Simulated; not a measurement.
# CH8BNSi: single point from an input written key by key

The task is a single point from an input written key by key, for CH8BNSi. SMILES: B[SiH](C)N.

Program: an electronic-structure code through its Python package. Level of theory: PBE/cc-pVDZ. These are calculated values, not measurements.

## Step 1: The system

Bond lengths: B1–Si2 1.874 Å, Si2–C3 1.844 Å, Si2–N4 1.753 Å, B1–H5 1.236 Å, B1–H6 1.213 Å, Si2–H7 1.491 Å, C3–H8 1.059 Å, C3–H9 1.153 Å, C3–H10 1.137 Å, N4–H11 1.058 Å, N4–H12 1.099 Å. Angles (14 of 18 angles, heavy atoms first): B1–Si2–C3 108.6°, B1–Si2–N4 112.1°, C3–Si2–N4 109.0°, B1–Si2–H7 110.0°, C3–Si2–H7 109.1°, N4–Si2–H7 108.1°, Si2–B1–H5 121.3°, Si2–B1–H6 123.7°, Si2–C3–H8 113.0°, Si2–C3–H9 112.1°, Si2–C3–H10 110.9°, Si2–N4–H11 107.7°, Si2–N4–H12 105.1°, H5–B1–H6 115.0°.

No structure file is read: the coordinates are typed or built in the script.

## Step 2: Script

The input, run_deck.py:

```python
"""Run CH8BNSi from an input written out key by key."""

import dft as az
import numpy as np


def main() -> None:
    deck = {
        "crystal": {
            "periodic": [False, False, False],
            "atoms": [
                {"symbol": "B", "position_ang": [-1.0771, 1.2738, -0.4348]},
                {"symbol": "Si", "position_ang": [0.3211, 0.0261, -0.4282]},
                {"symbol": "C", "position_ang": [0.9919, -0.0954, 1.285]},
                {"symbol": "N", "position_ang": [-0.2091, -1.5625, -0.9465]},
                {"symbol": "H", "position_ang": [-1.7011, 1.5338, -1.47]},
                {"symbol": "H", "position_ang": [-1.4343, 1.8907, 0.5472]},
                {"symbol": "H", "position_ang": [1.4077, 0.4728, -1.3459]},
                {"symbol": "H", "position_ang": [0.268, -0.4121, 1.9908]},
                {"symbol": "H", "position_ang": [1.4101, 0.912, 1.659]},
                {"symbol": "H", "position_ang": [1.8573, -0.8311, 1.3309]},
                {"symbol": "H", "position_ang": [-0.7101, -1.4481, -1.8713]},
                {"symbol": "H", "position_ang": [-1.0474, -1.8152, -0.2819]},
            ],
        },
        "basis": {"gaussian": {"orbitals": "cc-pVDZ"}},
        "hamiltonian": {"xc": "pbe"},
        "output": {"forces": True},
    }
    session = az.Session.from_dict(deck)
    summary = session.plan(threads=1).execute().report

    print("reference energy %16.6f eV" % summary["reference_energy_ev"])
    print("total energy     %16.6f eV" % summary["free_energy_ev"])
    print("occupied orbitals outside the frozen core (up, down):", summary["n_occupied"], " frozen:", summary["n_frozen"], " virtual:", summary["n_virtual"])
    symbols = ["B", "Si", "C", "N", "H", "H", "H", "H", "H", "H", "H", "H"]
    state = summary["mean_field"]["state"]
    print(f"mean field: {state['energy']['hartree']:.7f} Ha, <S^2> = {abs(state['spin_squared']):.4f}, stability: {state.get('stability', {}).get('kind')}")

    forces = np.array(summary["forces_ev_ang"])
    print("largest force", round(float(np.linalg.norm(forces, axis=1).max()), 4), "eV/A, rms", round(float(np.sqrt((forces ** 2).mean())), 4))
    charges = summary["charge_distribution"]
    dipole = np.array(charges["dipole_moment_e_ang"]) * 4.803205
    print("dipole (D): {:.3f} {:.3f} {:.3f}, length {:.3f}".format(*dipole, np.linalg.norm(dipole)))
    print("atom  Mulliken   Lowdin")
    for symbol, m, l in zip(symbols, charges["mulliken_charges_e"], charges["lowdin_charges_e"]):
        print(f"{symbol:4s} {m:9.3f} {l:8.3f}")


if __name__ == "__main__":
    main()
```

## Step 3: The run

Launch:

```sh
> python run_deck.py
```

Output:

```text
reference energy    -11201.387537 eV
total energy        -11201.387537 eV
occupied orbitals outside the frozen core (up, down): [20, 20]  frozen: 0  virtual: [80, 80]
mean field: -411.6433994 Ha, <S^2> = 0.0000, stability: minimum
largest force 3.0349 eV/A, rms 1.0479
dipole (D): -0.960 -0.443 0.248, length 1.086
atom  Mulliken   Lowdin
B       -0.138   -0.158
Si       0.272   -0.015
C       -0.179   -0.074
N       -0.250    0.116
H       -0.008    0.006
H        0.002    0.005
H       -0.055   -0.037
H        0.032    0.006
H        0.054    0.050
H        0.051    0.037
H        0.110    0.020
H        0.110    0.044
```

It took 3.6 s on 1 thread of Arm Neoverse V1, shared host; peak memory 0.19 GiB.

## Step 4: Size and end state of the run

The report of the run holds:

| item | value |
| --- | --- |
| SCF cycles in all | 18 |
| orbitals | 100 |
| total energy (eV) | -11201.38754 |

## Step 5: The same input on the command line

Run from a file, the same calculation prints its log.

The input, input.yaml:

```yaml
crystal:
  periodic: [false, false, false]
  atoms:
    - { symbol: B, position_ang: [-1.0771, 1.2738, -0.4348] }
    - { symbol: Si, position_ang: [0.3211, 0.0261, -0.4282] }
    - { symbol: C, position_ang: [0.9919, -0.0954, 1.285] }
    - { symbol: "N", position_ang: [-0.2091, -1.5625, -0.9465] }
    - { symbol: H, position_ang: [-1.7011, 1.5338, -1.47] }
    - { symbol: H, position_ang: [-1.4343, 1.8907, 0.5472] }
    - { symbol: H, position_ang: [1.4077, 0.4728, -1.3459] }
    - { symbol: H, position_ang: [0.268, -0.4121, 1.9908] }
    - { symbol: H, position_ang: [1.4101, 0.912, 1.659] }
    - { symbol: H, position_ang: [1.8573, -0.8311, 1.3309] }
    - { symbol: H, position_ang: [-0.7101, -1.4481, -1.8713] }
    - { symbol: H, position_ang: [-1.0474, -1.8152, -0.2819] }
basis:
  gaussian: { orbitals: cc-pVDZ }
hamiltonian:
  xc: pbe
output:
  forces: true
```

Launch:

```sh
> dft run input.yaml --threads 1 --pin off --max-ram 4096MiB --backend cpu --events-out ev --progress --plain --runs-dir out
```

Output, shortened:

```text
Warning: RAYON_NUM_THREADS=1 ignored (pool sized by the plan → 1); use --threads N
[...]
Functional definition: PBE
[...]
1234 factors; their error is unknown
[...]
mean field -11201.38749826 eV, -411.6433979881 hartree, gradient 5.6e-5 eV, S^2 0.000000; 0 other end points of the search recorded, 0 dependent functions left out
[...]
reference -11201.38753699 eV, -411.6433994113 hartree; 20, 20 occupied and 80, 80 virtual orbitals, 1234 factors
Total energy: -11201.38753699 eV, -411.6433994113 hartree
Atom 0 at    -1.077100     1.273800    -0.434800 Å, force    -1.977984     1.889977    -0.753721 eV/Å
Atom 1 at     0.321100     0.026100    -0.428200 Å, force     1.645601    -0.117922     0.243961 eV/Å
Atom 2 at     0.991900    -0.095400     1.285000 Å, force     2.972285     0.592109     0.160340 eV/Å
Atom 3 at    -0.209100    -1.562500    -0.946500 Å, force    -2.671344    -1.282365     0.152516 eV/Å
Atom 4 at    -1.701100     1.533800    -1.470000 Å, force     0.061925    -0.088775     0.295225 eV/Å
Atom 5 at    -1.434300     1.890700     0.547200 Å, force    -0.134722     0.009786     0.114771 eV/Å
Atom 6 at     1.407700     0.472800    -1.345900 Å, force     0.358775     0.084186    -0.371917 eV/Å
Atom 7 at     0.268000    -0.412100     1.990800 Å, force    -1.295654    -0.525034     1.203393 eV/Å
Atom 8 at     1.410100     0.912000     1.659000 Å, force    -0.495112    -0.993242    -0.502290 eV/Å
Atom 9 at     1.857300    -0.831100     1.330900 Å, force    -0.555029     0.478727     0.049405 eV/Å
Atom 10 at    -0.710100    -1.448100    -1.871300 Å, force     0.478187    -0.261098     0.634100 eV/Å
Atom 11 at    -1.047400    -1.815200    -0.281900 Å, force     1.613073     0.213651    -1.225781 eV/Å
Dipole moment:    -0.199839    -0.092251     0.051645 e Å
```

Wall time 3.4 s (1 thread of Arm Neoverse V1, shared host); peak memory 0.13 GiB.

Script and command line differ by 0.000 meV in the energy.

## Step 6: What came out

| quantity | value |
| --- | --- |
| total energy | -11201.3875 eV |
| largest force | 3.035 eV/Å |
| dipole moment | 1.09 D |

In words: Forces reach 3.03 eV/Å, so the atoms aren't at rest. What to keep in mind:
- The geometry is a force-field or estimated start, not a minimum of this method, and the basis set is short of its limit.
- The Löwdin charges here are taken after orthogonalising the functions within each atom; they differ from plain Löwdin charges, and their signs can be unphysical.
